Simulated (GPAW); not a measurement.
The system is SiO.

```
Si O
1.0
     0.00000    2.43364    2.43364
     2.43364    0.00000    2.43364
     2.43364    2.43364    0.00000
Si O
1 1
Direct
  0.75000 0.75000 0.75000
  0.00000 0.00000 0.00000
```

The cell was built by a generator and needn't be a form met in nature.

* Program: GPAW 26.7.0
* Task: relaxation of cell and atoms
* Functional: TPSS
* Potentials or basis: GPAW PAW data sets (gpaw-data 1.2.1)
* Cutoff: 800 eV
* Basis: pw
* k mesh: 8 × 8 × 8
* Occupations: fermi-dirac, width 0.05 eV
* Spin: no spin polarisation

At the start: pressure -1.8 GPa; volume 14.41 Å³/atom.

Problem. How do energy, volume and symmetry change on relaxing?

Solution. Over 3 steps the energy falls by 2.4 meV/atom and the volume is 13.99 Å³/atom (-3.0 %); space group F-43m (No. 216, to 0.05 Å).

The path:
```
step  energy change (eV)  largest force (eV/Å)  pressure (GPa)  volume (Å³)
   1              0.0000                0.0000           -1.76        28.83
   2             -0.0010                0.0000           -1.56        28.73
   3             -0.0048                0.0000           -0.03        27.97
```

Final structure:
```cif
data_structure
_symmetry_space_group_name_H-M 'P 1'
_symmetry_Int_Tables_number 1
_cell_length_a 3.4073
_cell_length_b 3.4073
_cell_length_c 3.4073
_cell_angle_alpha 60.000
_cell_angle_beta 60.000
_cell_angle_gamma 60.000
_cell_volume 27.97
loop_
_atom_site_label
_atom_site_type_symbol
_atom_site_fract_x
_atom_site_fract_y
_atom_site_fract_z
_atom_site_occupancy
Si1 Si 0.75000 0.75000 0.75000 1
O1 O 0.00000 0.00000 0.00000 1
```

Caveat: the real-space grid changes only in steps as the cell moves; the PAW data sets were made with another functional, which shifts forces and pressure a little.

Run time: the TPSS cell relaxation behind this (2 atoms in its input) took 3.2 min (wall time) on one thread of Arm Neoverse V1. The host was shared with other jobs, which can slow a run.
